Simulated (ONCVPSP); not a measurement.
# Zn: generating and testing an ONCV potential

Task: generate the file, and judge it by its errors in other configurations, its logarithmic derivatives, its ghosts and its cutoff.

The numbers are computed with ONCVPSP 4.0.1.1 (patched build) (PBE, scalar-relativistic, spin-unpolarised reference atom).

**1. Starting point**

Typed settings, in words:

```json
{
  "element": "zinc (Zn, Z = 30)",
  "type": "optimised norm-conserving Vanderbilt (ONCV)",
  "frozen core": "[Ne]",
  "valence charge": "20",
  "reference configuration": "3s2 3p6 3d10 4s2",
  "partial waves": "3s+4s: rc 1.10 bohr, ncon 4, nbas 9, qcut 13.6 1/bohr, 2 projectors; 3p: rc 0.85 bohr, ncon 4, nbas 7, qcut 20 1/bohr, 2 projectors, debl 0.7 Ha; 3d: rc 1.40 bohr, ncon 3, nbas 8, qcut 9.3 1/bohr, 2 projectors, debl 2.2 Ha; f scattering state at 0.15 Ha: rc 1.40 bohr, ncon 4, nbas 7, qcut 7.5 1/bohr, 3 projectors, debl 2.1 Ha",
  "local potential": "polynomial inside 0.70 bohr (lpopt 5, dvloc0 -1 Ha)",
  "core correction": "not asked for"
}
```

**2. Generating the potential**

Zn.dat reads:

```
# ATOM AND REFERENCE CONFIGURATION
# atsym  z   nc   nv     iexc    psfile
  Zn 30.00    3    4        4      upf
#
#   n    l    f
    1    0    2.00
    2    0    2.00
    2    1    6.00
    3    0    2.00
    3    1    6.00
    3    2   10.00
    4    0    2.00
#
# PSEUDOPOTENTIAL AND OPTIMIZATION
# lmax
    3
#
#   l,   rc,      ep,       ncon, nbas, qcut
    0    1.10    0.00    4    9   13.60
    1    0.85    0.00    4    7   20.00
    2    1.40    0.00    3    8    9.30
    3    1.40    0.15    4    7    7.50
#
# LOCAL POTENTIAL
# lloc, lpopt,  rc(5),   dvloc0
    4    5    0.70   -1.00
#
# VANDERBILT-KLEINMAN-BYLANDER PROJECTORs
# l, nproj, debl
    0    2    1.60
    1    2    0.70
    2    2    2.20
    3    3    2.10
#
# MODEL CORE CHARGE
# icmod, fcfact, rcfact
    0    0.00    0.00
#
# LOG DERIVATIVE ANALYSIS
# epsh1, epsh2, depsh
   -6.00    5.00    0.04
#
# OUTPUT GRID
# rlmax, drl
    6.00    0.01
#
# TEST CONFIGURATIONS
# ncnf
    4
# nvcnf
#   n    l    f
    4
    3    0    2.00
    3    1    6.00
    3    2   10.00
    4    0    1.00
#
    4
    3    0    2.00
    3    1    6.00
    3    2   10.00
    4    0    0.00
#
    4
    3    0    2.00
    3    1    6.00
    3    2    9.00
    4    0    0.00
#
    4
    3    0    2.00
    3    1    6.00
    3    2   10.00
    4    0    1.50
#
```

On the command line:

```sh
oncvpsp.x < Zn.dat > Zn.out
```

The output, Zn.out (without the consistency checks and plot data):

```text
ONCVPSP  (Optimized Norm-Conservinng Vanderbilt PSeudopotential)
scalar-relativistic version 4.0.1.1, modified

#   n    l    f        energy (Ha)
    1    0    2.00    -3.5006446E+02
    2    0    2.00    -4.2567923E+01
    2    1    6.00    -3.6897366E+01
    3    0    2.00    -4.7492011E+00
    3    1    6.00    -3.0649849E+00
    3    2   10.00    -3.7265387E-01
    4    0    2.00    -2.1971926E-01

Reference configufation results
  iterations    29
  all-electron total energy (Ha)   -1.79601874D+03

Begin loop to  construct optimized pseudo wave functions
and semi-local pseudopoentials for all angular momenta

Calculating optimized projector #   1

 for l=   0

    Fraction of norm inside rc  0.935030
    Optimizing pswf for qcut=  13.60 a_B^-1,  ecut=  92.46 Ha
    Residual kinetic energy error=  2.69D-08 Ha

    Energy error per electron        Cutoff
         Ha          eV             Ha
         0.01000     0.27211       42.93
         0.00100     0.02721       56.24
         0.00010     0.00272       66.95
         0.00001     0.00027       75.55

Calculating optimized projector #   2

 for l=   0

    Fraction of norm inside rc  0.032367
    Optimizing pswf for qcut=  13.60 a_B^-1,  ecut=  92.46 Ha
    Residual kinetic energy error=  1.56D-08 Ha

    Energy error per electron        Cutoff
         Ha          eV             Ha
         0.01000     0.27211       26.10
         0.00100     0.02721       46.16
         0.00010     0.00272       60.24
         0.00001     0.00027       71.29

WARNING wellstate: negative energy specified for n= 4 l=  1
WARNING scattering state with energy  0.25000000
WARNING will be used for the first projector

   Wellstate for l =  1  n =  4
     eigenvalue =   0.2500
     asymptotic potential =   0.7500
     half-point radius =  3.1645

Calculating optimized projector #   1

 for l=   1

    Fraction of norm inside rc  0.729835
    Optimizing pswf for qcut=  19.99 a_B^-1,  ecut= 199.75 Ha
    Residual kinetic energy error=  7.41D-08 Ha

    Energy error per electron        Cutoff
         Ha          eV             Ha
         0.01000     0.27211       66.17
         0.00100     0.02721      106.21
         0.00010     0.00272      134.12
         0.00001     0.00027      156.83

Calculating optimized projector #   2

 for l=   1

    Fraction of norm inside rc  0.035151
    Optimizing pswf for qcut=  19.99 a_B^-1,  ecut= 199.75 Ha
    Residual kinetic energy error=  2.88D-09 Ha

    Energy error per electron        Cutoff
         Ha          eV             Ha
         0.01000     0.27211       27.98
         0.00100     0.02721       64.79
         0.00010     0.00272      106.34
         0.00001     0.00027      133.67

   Wellstate for l =  2  n =  5
     eigenvalue =   1.8273
     asymptotic potential =   2.3273
     half-point radius =  3.7344

Calculating optimized projector #   1

 for l=   2

    Fraction of norm inside rc  0.850583
    Optimizing pswf for qcut=   9.30 a_B^-1,  ecut=  43.27 Ha
    Residual kinetic energy error=  2.62D-04 Ha

    Energy error per electron        Cutoff
         Ha          eV             Ha
         0.01000     0.27211       34.67
         0.00100     0.02721       39.91
         0.00010     0.00272       88.13
         0.00001     0.00027      218.85

Calculating optimized projector #   2

 for l=   2

    Fraction of norm inside rc  0.072890
    Optimizing pswf for qcut=   9.30 a_B^-1,  ecut=  43.27 Ha
    Residual kinetic energy error=  4.44D-04 Ha

    Energy error per electron        Cutoff
         Ha          eV             Ha
         0.01000     0.27211       34.05
         0.00100     0.02721       41.06
         0.00010     0.00272       79.76
         0.00001     0.00027      171.16

   Wellstate for l =  3  n =  4
     eigenvalue =   0.1500
     asymptotic potential =   0.6500
     half-point radius = 18.8808

   Wellstate for l =  3  n =  5
     eigenvalue =   2.2500
     asymptotic potential =   2.7500
     half-point radius =  3.8263

   Wellstate for l =  3  n =  6
     eigenvalue =   4.3500
     asymptotic potential =   4.8500
     half-point radius =  3.4335

Calculating optimized projector #   1

 for l=   3

    Fraction of norm inside rc  0.000008
    Optimizing pswf for qcut=   7.51 a_B^-1,  ecut=  28.23 Ha
    Residual kinetic energy error=  9.34D-09 Ha

    Energy error per electron        Cutoff
         Ha          eV             Ha
         0.01000     0.27211        0.27
         0.00100     0.02721        0.48
         0.00010     0.00272        1.08
         0.00001     0.00027        2.94

Calculating optimized projector #   2

 for l=   3

    Fraction of norm inside rc  0.054537
    Optimizing pswf for qcut=   7.51 a_B^-1,  ecut=  28.23 Ha
    Residual kinetic energy error=  2.77D-04 Ha

    Energy error per electron        Cutoff
         Ha          eV             Ha
         0.01000     0.27211       12.73
         0.00100     0.02721       23.21
         0.00010     0.00272       31.83
         0.00001     0.00027       58.17

Calculating optimized projector #   3

 for l=   3

    Fraction of norm inside rc  0.124023
    Optimizing pswf for qcut=   7.51 a_B^-1,  ecut=  28.23 Ha
    Residual kinetic energy error=  3.26D-03 Ha

    Energy error per electron        Cutoff
         Ha          eV             Ha
         0.01000     0.27211       23.24
         0.00100     0.02721       32.84
         0.00010     0.00272       44.93
         0.00001     0.00027      132.46

Construct Vanderbilt / Kleinmman-Bylander projectors

B matrix Hermiticity error, ll=   0
   1   2    5.5777E-04

  Orthonormal projector coefficients  2.5966E+01  3.9235E+00

B matrix Hermiticity error, ll=   1
   1   2    4.5517E-04

  Orthonormal projector coefficients  1.3790E+01  1.5594E+00

B matrix Hermiticity error, ll=   2
   1   2   -2.2819E-04

  Orthonormal projector coefficients -6.7662E+00 -4.7216E+00

B matrix Hermiticity error, ll=   3
   1   2    2.0746E-07
   1   3   -8.4115E-07
   2   3    4.6287E-05

  Orthonormal projector coefficients  3.9850E+01 -1.1251E+01 -2.8095E+00

Pseudoatom total energy -214.950332

Diagnostic tests using Vanderbilt-Kleinman-Bylander pseudopotentials
  1 or more projectors used as specified by nproj input data

   l    rcore       rmatch      e in        delta e   norm test  slope test

   0   1.1058621   1.1394384  -4.7492011   0.0000097   1.0002550   1.0002416
   0   1.1058621   1.1394384  -0.2197193   0.0000089   1.0000659   1.0000533

   1   0.8550427   0.8810036  -3.0649849  -0.0000362   1.0002321   1.0002935
   1   0.8550427   0.8810036   0.2500000   0.0000742   1.0005204   1.0005204

   2   1.4048184   1.4474718  -0.3726539  -0.0001713   0.9999906   0.9998279
   2   1.4048184   1.4474718   1.8273461  -0.0003175   1.0004184   1.0004184

   3   1.4048184   1.4474718   0.1500000   0.0000296   1.0000481   1.0000481
   3   1.4048184   1.4474718   2.2500000   0.0000760   1.0000956   1.0000956
   3   1.4048184   1.4474718   4.3500000   0.0000874   1.0001974   1.0001974

 Testing for bound ghosts
   n   l    E NL Schr. Eq   E Basis Diag.   E Cutoff

   1   0       -4.749191       -4.749188    286.44
   2   0       -0.219710        0.019857    286.44

   2   1       -3.065021       -3.063682    304.22

   3   2       -0.372825       -0.371230    174.80

 Testing for highly-localized positive-energy ghosts
       l    <radius>/rc     E Basis Diag.   E Cutoff

       3        0.915275       92.861978    194.35  WARNING - GHOST(+)

Test configuration 0

   n   l     f        eae           eps        diff
   1   0  2.0000 -350.06445616
   2   0  2.0000  -42.56792348
   2   1  6.0000  -36.89736575
   3   0  2.0000   -4.74920109   -4.74919138    9.71D-06
   3   1  6.0000   -3.06498485   -3.06502102   -3.62D-05
   3   2 10.0000   -0.37265387   -0.37282521   -1.71D-04
   4   0  2.0000   -0.21971926   -0.21971033    8.93D-06

    Total energies and differences
      AE_ref= -1.79601874D+03  AE_tst= -1.79601874D+03  dif=  0.00D+00
      PS_ref= -2.14950332D+02  PS_tst= -2.14950332D+02  dif=  1.99D-12
      PSP excitation error= -1.99D-12

Test configuration 1

   n   l     f        eae           eps        diff
   1   0  2.0000 -350.42135238
   2   0  2.0000  -42.91734076
   2   1  6.0000  -37.24740084
   3   0  2.0000   -5.10449800   -5.10507728   -5.79D-04
   3   1  6.0000   -3.42081080   -3.42122961   -4.19D-04
   3   2 10.0000   -0.72618666   -0.72755526   -1.37D-03
   4   0  1.0000   -0.51441851   -0.51415778    2.61D-04

    Total energies and differences
      AE_ref= -1.79601874D+03  AE_tst= -1.79565534D+03  dif=  3.63D-01
      PS_ref= -2.14950332D+02  PS_tst= -2.14587012D+02  dif=  3.63D-01
      PSP excitation error=  8.14D-05

Test configuration 2

   n   l     f        eae           eps        diff
   1   0  2.0000 -350.83756540
   2   0  2.0000  -43.32207430
   2   1  6.0000  -37.65307431
   3   0  2.0000   -5.51656336   -5.51846597   -1.90D-03
   3   1  6.0000   -3.83325218   -3.83468178   -1.43D-03
   3   2 10.0000   -1.13393886   -1.13725762   -3.32D-03

    Total energies and differences
      AE_ref= -1.79601874D+03  AE_tst= -1.79497759D+03  dif=  1.04D+00
      PS_ref= -2.14950332D+02  PS_tst= -2.13909624D+02  dif=  1.04D+00
      PSP excitation error=  4.46D-04

Test configuration 3

   n   l     f        eae           eps        diff
   1   0  2.0000 -351.62881192
   2   0  2.0000  -44.13272502
   2   1  6.0000  -38.46184034
   3   0  2.0000   -6.28704514   -6.28537840    1.67D-03
   3   1  6.0000   -4.59603184   -4.59466003    1.37D-03
   3   2  9.0000   -1.86385530   -1.85670698    7.15D-03

    Total energies and differences
      AE_ref= -1.79601874D+03  AE_tst= -1.79348800D+03  dif=  2.53D+00
      PS_ref= -2.14950332D+02  PS_tst= -2.12420599D+02  dif=  2.53D+00
      PSP excitation error=  1.01D-03

Test configuration 4

   n   l     f        eae           eps        diff
   1   0  2.0000 -350.23462432
   2   0  2.0000  -42.73487074
   2   1  6.0000  -37.06457964
   3   0  2.0000   -4.91883836   -4.91905603   -2.18D-04
   3   1  6.0000   -3.23488610   -3.23506094   -1.75D-04
   3   2 10.0000   -0.54168224   -0.54237414   -6.92D-04
   4   0  1.5000   -0.36163465   -0.36152353    1.11D-04

    Total energies and differences
      AE_ref= -1.79601874D+03  AE_tst= -1.79587392D+03  dif=  1.45D-01
      PS_ref= -2.14950332D+02  PS_tst= -2.14805524D+02  dif=  1.45D-01
      PSP excitation error=  1.32D-05
```

It took 6.9 s on 1 thread of Intel Xeon Platinum 8259CL at 2.50GHz, shared host.

The projector energies used in the p channel were -3.065, 0.250 Ha; the program set a typed value aside.

Partial waves on a coarse radial grid (AE all-electron, PS pseudo):

```tsv
r (bohr)	3s AE	3s PS
0.070	-0.0690	0.1653
0.140	-0.7035	0.3404
0.210	-0.5258	0.5288
0.280	0.0276	0.7253
0.350	0.5889	0.9155
0.420	1.0052	1.0799
0.490	1.2486	1.2001
0.560	1.3470	1.2641
0.630	1.3399	1.2687
0.700	1.2664	1.2204
0.770	1.1559	1.1322
0.840	1.0293	1.0195
0.910	0.9000	0.8970
0.980	0.7762	0.7755
1.050	0.6624	0.6622
1.120	0.5605	0.5604
1.190	0.4712	0.4711
1.260	0.3940	0.3939
1.330	0.3279	0.3278
1.400	0.2720	0.2719
1.470	0.2249	0.2248
1.540	0.1855	0.1854
1.610	0.1526	0.1525
1.680	0.1253	0.1253
1.750	0.1028	0.1027
1.820	0.0841	0.0841
```

**3. Transferability, from the output's test configurations**

Excitation and ionisation energies from 3s2 3p6 3d10 4s2, with the error of the potential.

```csv
valence configuration,charge,ΔE all-electron (eV),error AE − PS (meV)
3s2 3p6 3d10 4s1,+1,9.889,+2.2
3s2 3p6 3d10 4s0,+2,28.331,+12
3s2 3p6 3d9 4s0,+3,68.865,+27
3s2 3p6 3d10 4s1.5,+0.5,3.941,+0.4
```

**4. Scattering by logarithmic derivatives**

Taken from the files of the generation run. The phase is arctan(r·R′/R) of the radial function R, unwrapped, with energies in Ha. A pole is an energy at which the radial function vanishes at the test radius. The pseudo phase is shifted by a multiple of π to meet the all-electron one at the reference energy. Levels narrower than the energy grid can be missing from the poles. The last column is the largest difference on the grid between −0.5 and +0.5 Ha.

| channel | radius (bohr) | reference (Ha) | poles AE | poles PS | window around the reference with phases within 0.05 rad (Ha) | largest difference near zero (rad) |
| --- | --- | --- | --- | --- | --- | --- |
| s | 1.12 | -0.22 | -3.78 | -3.78 | the whole range | 0.000 |
| p | 0.87 | -3.06 | 0.99 | 0.99 | the whole range | 0.000 |
| d | 1.42 | -0.37 | 0.14 | 0.14 | the whole range | 0.000 |
| f | 1.42 | 0.15 | none | none | the whole range | 0.000 |

Phases (rad) along the scan:

```tsv
E (Ha)	d AE	d PS	p AE	p PS
-5.96	1.320	1.319	0.078	0.078
-5.40	1.304	1.303	-0.243	-0.243
-4.84	1.285	1.284	-0.555	-0.555
-4.28	1.261	1.260	-0.811	-0.811
-3.72	1.231	1.230	-1.003	-1.003
-3.16	1.189	1.188	-1.144	-1.144
-2.60	1.127	1.126	-1.249	-1.249
-2.04	1.023	1.021	-1.329	-1.329
-1.48	0.796	0.794	-1.392	-1.392
-0.92	0.034	0.032	-1.444	-1.444
-0.36	-1.193	-1.193	-1.488	-1.488
0.20	-1.600	-1.600	-1.525	-1.525
0.76	-1.797	-1.798	-1.558	-1.558
1.32	-1.975	-1.975	-1.588	-1.588
1.88	-2.220	-2.221	-1.616	-1.616
2.44	-2.664	-2.665	-1.642	-1.642
3.00	-3.374	-3.379	-1.668	-1.668
3.56	-3.941	-3.946	-1.693	-1.693
4.12	-4.231	-4.237	-1.718	-1.718
4.68	-4.388	-4.393	-1.744	-1.745
```

**5. Plane-wave cutoff and ghosts**

Read off the output, the cutoffs (Ha) at which the residual kinetic energy of the hardest occupied pseudo-wave falls to 1 and 0.1 mHa per electron: 106 Ha and 134 Ha.

The program's own ghost test: no bound ghost flagged; GHOST(+) flagged for f at 2526.9 eV.

Cutoff (Ha) at which the first wave of each channel reaches a given error (Ha per electron):

```tsv
error	s	p	d	f
1.0e-02	42.9	66.2	34.7	0.3
3.2e-03	50.0	89.5	37.4	0.4
1.0e-03	56.2	106.2	39.9	0.5
3.2e-04	62.2	121.5	43.6	0.7
1.0e-04	66.9	134.1	88.1	1.1
3.2e-05	71.6	146.0	143.5	1.8
1.0e-05	75.6	156.8	218.8	2.9
```

**6. Results**

| quantity | value |
| --- | --- |
| cutoffs for 1 and 0.1 mHa per electron, occupied waves | 106 Ha and 134 Ha |
| bound ghosts | none found |
| GHOST(+) flags | f at 2527 eV |
| largest test error (AE − PS) | +27 meV, for 3s2 3p6 3d9 4s0 |
| largest phase difference near zero energy, channels read | 0.000 rad |
| projector energies reset by the program | p: -3.065, 0.250 Ha |

What this shows: The worst unpolarised test, 3s2 3p6 3d9 4s0, is off by 27 meV on 68.9 eV; by total energies transferability rates as fair. That test lies far up in energy; among those under 40 eV, nearer to bonding, the largest error is 12 meV. The potential is very hard: the looser tolerance needs 106 Ha. At the looser tolerance the 3p wave is the slowest; 3s needs 56 Ha. The program's ghost test flags no bound state. Near zero energy the phases of the channels with partial waves agree within 0.001 rad. The program also flags highly localised states, GHOST(+) (f). These are tests on the free atom; a crystal test is still owed.
